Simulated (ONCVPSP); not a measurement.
# An ONCV potential for zinc, from input to tests

Task: generate the file, and judge it by its errors in other configurations, its logarithmic derivatives, its ghosts and its cutoff.

Method: ONCVPSP 4.0.1, PBE, scalar-relativistic.

## Step 1: Starting point

Typed settings, in words:

* element: zinc (Zn, Z = 30)
* type: optimised norm-conserving Vanderbilt (ONCV)
* frozen core: [Ar]
* valence charge: 12
* reference configuration: 3d10 4s1 4p1
* partial waves: 4s: rc 2.02 bohr, ncon 5, nbas 9, qcut 2.5 1/bohr, 2 projectors, debl 2.7 Ha; 4p: rc 2.30 bohr, ncon 4, nbas 8, qcut 2.9 1/bohr, 2 projectors, debl 1.6 Ha; 3d: rc 1.30 bohr, ncon 4, nbas 9, qcut 10.4 1/bohr, 2 projectors, debl 1.6 Ha
* local potential: polynomial inside 1.20 bohr (lpopt 5, dvloc0 -1 Ha)
* core correction: Teter function, fcfact 2.5, rcfact 1.1

The outer shells as boxes (Hund's rule for the drawing; the calculation is spin-unpolarised):

```
[Ar] core
3d [↑↓][↑↓][↑↓][↑↓][↑↓]
4s [↑ ]
4p [↑ ][  ][  ]
```

An earlier all-electron run gives the scale for the radii.

All-electron outer shells of the reference configuration (PBE, scalar-relativistic, ld1.x):

```tsv
shell	level (eV)	outermost node (bohr)	outermost maximum (bohr)
3s	-131.48	0.28	0.59
3p	-85.65	0.25	0.59
3d	-12.34	–	0.57
4s	-7.40	0.85	2.04
4p	-2.10	0.92	2.89
```

## Step 2: The generation run

File Zn.dat:

```
# ATOM AND REFERENCE CONFIGURATION
# atsym  z   nc   nv     iexc    psfile
  Zn 30.00    5    3        4      upf
#
#   n    l    f
    1    0    2.00
    2    0    2.00
    2    1    6.00
    3    0    2.00
    3    1    6.00
    3    2   10.00
    4    0    1.00
    4    1    1.00
#
# PSEUDOPOTENTIAL AND OPTIMIZATION
# lmax
    2
#
#   l,   rc,      ep,       ncon, nbas, qcut
    0    2.02    0.00    5    9    2.50
    1    2.30    0.00    4    8    2.90
    2    1.30    0.00    4    9   10.40
#
# LOCAL POTENTIAL
# lloc, lpopt,  rc(5),   dvloc0
    4    5    1.20   -1.00
#
# VANDERBILT-KLEINMAN-BYLANDER PROJECTORs
# l, nproj, debl
    0    2    2.70
    1    2    1.60
    2    2    1.60
#
# MODEL CORE CHARGE
# icmod, fcfact, rcfact
    3    2.50    1.10
#
# LOG DERIVATIVE ANALYSIS
# epsh1, epsh2, depsh
   -2.00    5.00    0.02
#
# OUTPUT GRID
# rlmax, drl
    6.00    0.01
#
# TEST CONFIGURATIONS
# ncnf
    4
# nvcnf
#   n    l    f
    3
    3    2   10.00
    4    0    2.00
    4    1    0.00
#
    3
    3    2   10.00
    4    0    1.00
    4    1    0.00
#
    3
    3    2   10.00
    4    0    0.00
    4    1    0.00
#
    3
    3    2    9.00
    4    0    2.00
    4    1    1.00
#
```

Launch:

```bash
$ oncvpsp.x < Zn.dat > Zn.out
```

The output, Zn.out (without the consistency checks and plot data):

```text
ONCVPSP  (Optimized Norm-Conservinng Vanderbilt PSeudopotential)
scalar-relativistic version 4.0.1

#   n    l    f        energy (Ha)
    1    0    2.00    -3.5014717E+02
    2    0    2.00    -4.2646294E+01
    2    1    6.00    -3.6976010E+01
    3    0    2.00    -4.8317274E+00
    3    1    6.00    -3.1477520E+00
    3    2   10.00    -4.5364362E-01
    4    0    1.00    -2.7200652E-01
    4    1    1.00    -7.7203441E-02

Reference configufation results
  iterations    35
  all-electron total energy (Ha)   -1.79583182D+03

Begin loop to  construct optimized pseudo wave functions
and semi-local pseudopoentials for all angular momenta

   Wellstate for l =  0  n =  6
     eigenvalue =   2.4280
     asymptotic potential =   2.9280
     half-point radius =  3.7027

Calculating optimized projector #   1

 for l=   0

    Fraction of norm inside rc  0.333710
    Optimizing pswf for qcut=   2.50 a_B^-1,  ecut=   3.14 Ha
    Residual kinetic energy error=  1.46D-02 Ha

    Energy error per electron        Cutoff
         Ha          eV             Ha
         0.01000     0.27211        3.68
         0.00100     0.02721       26.23
         0.00010     0.00272       50.74
         0.00001     0.00027       57.80

Calculating optimized projector #   2

 for l=   0

    Fraction of norm inside rc  0.123794
    Optimizing pswf for qcut=   2.50 a_B^-1,  ecut=   3.14 Ha
    Residual kinetic energy error=  2.04D-01 Ha

    Energy error per electron        Cutoff
         Ha          eV             Ha
         0.01000     0.27211       10.77
         0.00100     0.02721       28.11
         0.00010     0.00272       51.19
         0.00001     0.00027       58.38

   Wellstate for l =  1  n =  6
     eigenvalue =   1.5228
     asymptotic potential =   2.0228
     half-point radius =  4.9979

Calculating optimized projector #   1

 for l=   1

    Fraction of norm inside rc  0.173891
    Optimizing pswf for qcut=   2.90 a_B^-1,  ecut=   4.22 Ha
    Residual kinetic energy error=  3.27D-04 Ha

    Energy error per electron        Cutoff
         Ha          eV             Ha
         0.01000     0.27211        1.03
         0.00100     0.02721        1.85
         0.00010     0.00272       10.75
         0.00001     0.00027       34.83

Calculating optimized projector #   2

 for l=   1

    Fraction of norm inside rc  0.145346
    Optimizing pswf for qcut=   2.90 a_B^-1,  ecut=   4.22 Ha
    Residual kinetic energy error=  7.52D-03 Ha

    Energy error per electron        Cutoff
         Ha          eV             Ha
         0.01000     0.27211        3.16
         0.00100     0.02721        6.30
         0.00010     0.00272       20.15
         0.00001     0.00027       36.70

   Wellstate for l =  2  n =  4
     eigenvalue =   1.1464
     asymptotic potential =   1.6464
     half-point radius =  2.5875

Calculating optimized projector #   1

 for l=   2

    Fraction of norm inside rc  0.823715
    Optimizing pswf for qcut=  10.41 a_B^-1,  ecut=  54.20 Ha
    Residual kinetic energy error=  2.65D-04 Ha

    Energy error per electron        Cutoff
         Ha          eV             Ha
         0.01000     0.27211       43.48
         0.00100     0.02721       50.27
         0.00010     0.00272       93.66
         0.00001     0.00027      187.11

Calculating optimized projector #   2

 for l=   2

    Fraction of norm inside rc  0.112850
    Optimizing pswf for qcut=  10.41 a_B^-1,  ecut=  54.20 Ha
    Residual kinetic energy error=  3.26D-04 Ha

    Energy error per electron        Cutoff
         Ha          eV             Ha
         0.01000     0.27211       42.60
         0.00100     0.02721       50.78
         0.00010     0.00272       71.99
         0.00001     0.00027      193.49

Construct Vanderbilt / Kleinmman-Bylander projectors

B matrix Hermiticity error, ll=   0
   1   2   -1.3005E-04

  Orthonormal projector coefficients  9.0318E+00  1.5336E+00

B matrix Hermiticity error, ll=   1
   1   2   -4.2261E-05

  Orthonormal projector coefficients  4.3772E+00  4.7502E-01

B matrix Hermiticity error, ll=   2
   1   2    2.3844E-04

  Orthonormal projector coefficients -1.0987E+01 -3.6554E+00

Model core correction analysis
  based on d2Exc/dn_idn_j

d2excae - all-electron derivatives

   -2.778299D-02   -6.735490D-03   -2.557463D-03
   -6.734250D-03   -3.477902D-02   -2.528900D-02
   -2.556288D-03   -2.528083D-02   -3.070239D-02

d2excps - pseudofunction derivatives with no core correction

   -4.277382D-02   -7.466903D-03   -2.666234D-03
   -7.465100D-03   -3.606483D-02   -2.579204D-02
   -2.664989D-03   -2.578489D-02   -3.092950D-02

rms 2nd derivative error    5.033550E-03

rmatch, rhocmatch    0.6302   33.6721

Teter function model core charge with specified parameters

d2excps - pseudofunction derivatives with core correction

   -3.971956D-02   -7.411952D-03   -2.662459D-03
   -7.410149D-03   -3.606212D-02   -2.579174D-02
   -2.661215D-03   -2.578458D-02   -3.092942D-02

rms 2nd derivative error    4.022471E-03

Pseudoatom total energy  -59.242749

Diagnostic tests using Vanderbilt-Kleinman-Bylander pseudopotentials
  1 or more projectors used as specified by nproj input data

   l    rcore       rmatch      e in        delta e   norm test  slope test

   0   2.0234712   2.0849081  -0.2720065  -0.0000010   1.0000140   1.0000609
   0   2.0234712   2.0849081   2.4279935   0.0000167   0.9999241   0.9999241

   1   2.3080892   2.3781678  -0.0772034   0.0000003   1.0000099   1.0000064
   1   2.3080892   2.3781678   1.5227965   0.0000006   1.0001636   1.0001636

   2   1.3075082   1.3472070  -0.4536436  -0.0000062   1.0001536   1.0001656
   2   1.3075082   1.3472070   1.1463564   0.0000146   1.0002908   1.0002908

 Testing for bound ghosts
   n   l    E NL Schr. Eq   E Basis Diag.   E Cutoff

   1   0       -0.272008       -0.265880     84.73

   2   1       -0.077203       -0.058159     56.38

   3   2       -0.453650       -0.451577    259.45

 Testing for highly-localized positive-energy ghosts
       l    <radius>/rc     E Basis Diag.   E Cutoff

       0        0.220378        1.967480     84.73  WARNING - GHOST(+)

       1        0.770876        3.794637     56.38  WARNING - GHOST(+)

Test configuration 0

   n   l     f        eae           eps        diff
   1   0  2.0000 -350.14717402
   2   0  2.0000  -42.64629352
   2   1  6.0000  -36.97601048
   3   0  2.0000   -4.83172740
   3   1  6.0000   -3.14775197
   3   2 10.0000   -0.45364362   -0.45364980   -6.17D-06
   4   0  1.0000   -0.27200652   -0.27200753   -1.01D-06
   4   1  1.0000   -0.07720344   -0.07720317    2.70D-07

    Total energies and differences
      AE_ref= -1.79583182D+03  AE_tst= -1.79583182D+03  dif=  0.00D+00
      PS_ref= -5.92427491D+01  PS_tst= -5.92427491D+01  dif=  2.12D-12
      PSP excitation error= -2.12D-12

Test configuration 1

   n   l     f        eae           eps        diff
   1   0  2.0000 -350.06445616
   2   0  2.0000  -42.56792348
   2   1  6.0000  -36.89736575
   3   0  2.0000   -4.74920109
   3   1  6.0000   -3.06498485
   3   2 10.0000   -0.37265387   -0.37259962    5.43D-05
   4   0  2.0000   -0.21971926   -0.21996963   -2.50D-04

    Total energies and differences
      AE_ref= -1.79583182D+03  AE_tst= -1.79601874D+03  dif= -1.87D-01
      PS_ref= -5.92427491D+01  PS_tst= -5.94298506D+01  dif= -1.87D-01
      PSP excitation error=  1.73D-04

Test configuration 2

   n   l     f        eae           eps        diff
   1   0  2.0000 -350.42135238
   2   0  2.0000  -42.91734076
   2   1  6.0000  -37.24740084
   3   0  2.0000   -5.10449800
   3   1  6.0000   -3.42081080
   3   2 10.0000   -0.72618666   -0.72537013    8.17D-04
   4   0  1.0000   -0.51441851   -0.51416295    2.56D-04

    Total energies and differences
      AE_ref= -1.79583182D+03  AE_tst= -1.79565534D+03  dif=  1.76D-01
      PS_ref= -5.92427491D+01  PS_tst= -5.90663046D+01  dif=  1.76D-01
      PSP excitation error=  2.79D-05

Test configuration 3

   n   l     f        eae           eps        diff
   1   0  2.0000 -350.83756540
   2   0  2.0000  -43.32207430
   2   1  6.0000  -37.65307431
   3   0  2.0000   -5.51656336
   3   1  6.0000   -3.83325218
   3   2 10.0000   -1.13393886   -1.13069742    3.24D-03

    Total energies and differences
      AE_ref= -1.79583182D+03  AE_tst= -1.79497759D+03  dif=  8.54D-01
      PS_ref= -5.92427491D+01  PS_tst= -5.83898889D+01  dif=  8.53D-01
      PSP excitation error=  1.36D-03

Test configuration 4

   n   l     f        eae           eps        diff
   1   0  2.0000 -350.40208064
   2   0  2.0000  -42.93191307
   2   1  6.0000  -37.25876003
   3   0  2.0000   -5.07997415
   3   1  6.0000   -3.38930917
   3   2  9.0000   -0.66871581   -0.67218190   -3.47D-03
   4   0  2.0000   -0.31815864   -0.31849010   -3.31D-04
   4   1  1.0000   -0.09535831   -0.09483408    5.24D-04

    Total energies and differences
      AE_ref= -1.79583182D+03  AE_tst= -1.79556879D+03  dif=  2.63D-01
      PS_ref= -5.92427491D+01  PS_tst= -5.89781144D+01  dif=  2.65D-01
      PSP excitation error= -1.61D-03
```

Run time: 3 s. Hardware: 1 thread, shared host.

Partial waves on a coarse radial grid (AE all-electron, PS pseudo):

| r (bohr) | 4s AE | 4s PS | 3d AE | 3d PS |
| --- | --- | --- | --- | --- |
| 0.115 | 0.1430 | 0.0277 | 0.1648 | 0.0236 |
| 0.230 | 0.0835 | 0.0526 | 0.5452 | 0.1653 |
| 0.345 | -0.1519 | 0.0763 | 0.8469 | 0.4518 |
| 0.460 | -0.2790 | 0.1044 | 1.0013 | 0.8000 |
| 0.575 | -0.2718 | 0.1403 | 1.0385 | 1.0754 |
| 0.690 | -0.1794 | 0.1820 | 1.0055 | 1.1842 |
| 0.805 | -0.0486 | 0.2247 | 0.9377 | 1.1283 |
| 0.920 | 0.0902 | 0.2667 | 0.8567 | 0.9796 |
| 1.035 | 0.2206 | 0.3121 | 0.7734 | 0.8199 |
| 1.150 | 0.3351 | 0.3668 | 0.6937 | 0.7005 |
| 1.265 | 0.4309 | 0.4316 | 0.6198 | 0.6197 |
| 1.380 | 0.5082 | 0.5000 | 0.5526 | 0.5525 |
| 1.495 | 0.5681 | 0.5620 | 0.4922 | 0.4922 |
| 1.610 | 0.6127 | 0.6102 | 0.4383 | 0.4382 |
| 1.725 | 0.6437 | 0.6432 | 0.3902 | 0.3902 |
| 1.840 | 0.6634 | 0.6633 | 0.3476 | 0.3475 |
| 1.955 | 0.6733 | 0.6733 | 0.3097 | 0.3096 |
| 2.070 | 0.6753 | 0.6753 | 0.2760 | 0.2760 |
| 2.185 | 0.6707 | 0.6707 | 0.2461 | 0.2461 |
| 2.300 | 0.6608 | 0.6608 | 0.2196 | 0.2195 |
| 2.415 | 0.6467 | 0.6467 | 0.1960 | 0.1959 |
| 2.530 | 0.6292 | 0.6292 | 0.1750 | 0.1749 |
| 2.645 | 0.6092 | 0.6092 | 0.1563 | 0.1562 |
| 2.760 | 0.5872 | 0.5872 | 0.1396 | 0.1396 |
| 2.875 | 0.5640 | 0.5640 | 0.1247 | 0.1247 |
| 2.990 | 0.5398 | 0.5398 | 0.1115 | 0.1115 |

Densities times 4π (e/bohr³); a dash where the program caps the true core:

| r (bohr) | pseudo valence | true core | model core |
| --- | --- | --- | --- |
| 0.115 | 0.4803 | – | 77.14 |
| 0.345 | 17.2 | 103 | 37.71 |
| 0.575 | 35.05 | 41.57 | 8.002 |
| 0.805 | 19.75 | 14.52 | 0.488 |
| 1.035 | 6.394 | 3.955 | 2.511e-05 |
| 1.265 | 2.552 | 1.01 | 0.0006201 |
| 1.495 | 1.267 | 0.2552 | 7.643e-05 |
| 1.725 | 0.6979 | 0.06504 | 1.357e-07 |
| 1.955 | 0.4188 | 0.01684 | 4.804e-06 |
| 2.185 | 0.2684 | 0.00443 | 0 |
| 2.415 | 0.1804 | 0.001183 | 0 |
| 2.645 | 0.1256 | 0.0003203 | 0 |
| 2.875 | 0.08973 | 8.775e-05 | 0 |

## Step 3: The configuration tests of the same run

The tests as a table, with energies relative to 3d10 4s1 4p1.

```csv
valence configuration,charge,ΔE all-electron (eV),error AE − PS (meV)
3d10 4s2 4p0,0,-5.087,+4.7
3d10 4s1 4p0,+1,4.802,+0.8
3d10 4s0 4p0,+2,23.245,+37
3d9 4s2 4p1,0,7.157,-44
```

## Step 4: Logarithmic derivatives

Taken from the files of the generation run. The phase is arctan(r·R′/R) of the radial function R, unwrapped, with energies in Ha. A pole is an energy at which the radial function vanishes at the test radius. The pseudo phase is shifted by a multiple of π to meet the all-electron one at the reference energy. Levels narrower than the energy grid can be missing from the poles. The last column is the largest difference on the grid between −0.5 and +0.5 Ha.

| channel | radius (bohr) | reference (Ha) | poles AE | poles PS | window around the reference with phases within 0.05 rad (Ha) | largest difference near zero (rad) |
| --- | --- | --- | --- | --- | --- | --- |
| s | 2.05 | -0.27 | 1.44 | 1.43, 1.98 | below 2.0 | 0.001 |
| p | 2.34 | -0.08 | 1.36 | 1.36, 3.83 | below 2.7 | 0.001 |
| d | 1.32 | -0.45 | 0.23 | 0.23 | the whole range | 0.000 |

Phases (rad) along the scan:

| E (Ha) | s AE | s PS | p AE | p PS |
| --- | --- | --- | --- | --- |
| -1.98 | 1.149 | 1.147 | 1.272 | 1.270 |
| -1.62 | 1.050 | 1.048 | 1.222 | 1.220 |
| -1.26 | 0.872 | 0.869 | 1.144 | 1.142 |
| -0.90 | 0.494 | 0.491 | 1.000 | 0.999 |
| -0.54 | -0.256 | -0.257 | 0.669 | 0.668 |
| -0.18 | -0.916 | -0.916 | -0.188 | -0.188 |
| 0.18 | -1.226 | -1.226 | -1.002 | -1.002 |
| 0.54 | -1.381 | -1.382 | -1.315 | -1.315 |
| 0.90 | -1.475 | -1.476 | -1.460 | -1.461 |
| 1.26 | -1.542 | -1.544 | -1.551 | -1.551 |
| 1.62 | -1.597 | -1.599 | -1.623 | -1.623 |
| 1.98 | -1.647 | -4.763 | -1.695 | -1.696 |
| 2.34 | -1.700 | -4.841 | -1.789 | -1.795 |
| 2.70 | -1.764 | -4.905 | -1.956 | -2.003 |
| 3.06 | -1.856 | -4.995 | -2.424 | -2.970 |
| 3.42 | -2.014 | -5.146 | -3.673 | -4.354 |
| 3.78 | -2.370 | -5.476 | -4.267 | -4.677 |
| 4.14 | -3.239 | -6.284 | -4.455 | -5.012 |
| 4.50 | -4.006 | -7.092 | -4.545 | -6.807 |
| 4.86 | -4.303 | -7.419 | -4.599 | -7.511 |

## Step 5: Convergence and ghost test

From the same output: the cutoffs (Ha) at which the residual kinetic energy of the hardest occupied pseudo-wave falls to 1 and 0.1 mHa per electron are 50 Ha and 94 Ha.

The program's own ghost test: no bound ghost flagged; GHOST(+) flagged for s at 53.5 eV, p at 103.3 eV.

Cutoff (Ha) at which the first wave of each channel reaches a given error (Ha per electron):

| error | s | p | d |
| --- | --- | --- | --- |
| 1.0e-02 | 3.7 | 1.0 | 43.5 |
| 3.2e-03 | 10.1 | 1.4 | 46.8 |
| 1.0e-03 | 26.2 | 1.8 | 50.3 |
| 3.2e-04 | 45.3 | 4.2 | 54.1 |
| 1.0e-04 | 50.7 | 10.8 | 93.7 |
| 3.2e-05 | 54.9 | 29.1 | 170.4 |
| 1.0e-05 | 57.8 | 34.8 | 187.1 |

## Step 6: Summary of results

| quantity | value |
| --- | --- |
| cutoffs for 1 and 0.1 mHa per electron, occupied waves | 50 Ha and 94 Ha |
| bound ghosts | none found |
| GHOST(+) flags | s at 54 eV, p at 103 eV |
| largest test error (AE − PS) | -44 meV, for 3d9 4s2 4p1 |
| largest phase difference near zero energy, channels read | 0.001 rad |
| rms error of d²Exc/dn², without and with the model core | 5.03 and 4.02 mHa |

What this shows: By total energies transferability is fair: the largest error is 44 meV on 7.2 eV, for 3d9 4s2 4p1. By its cutoff, 50 Ha for the looser tolerance, it is hard. At the looser tolerance the 3d wave is the slowest; 4s needs 26 Ha. No bound ghost shows below the valence levels. Near zero energy the phases of the channels with partial waves agree within 0.001 rad. The program also flags highly localised states, GHOST(+) (s, p). All of this concerns the isolated atom, not yet a solid.
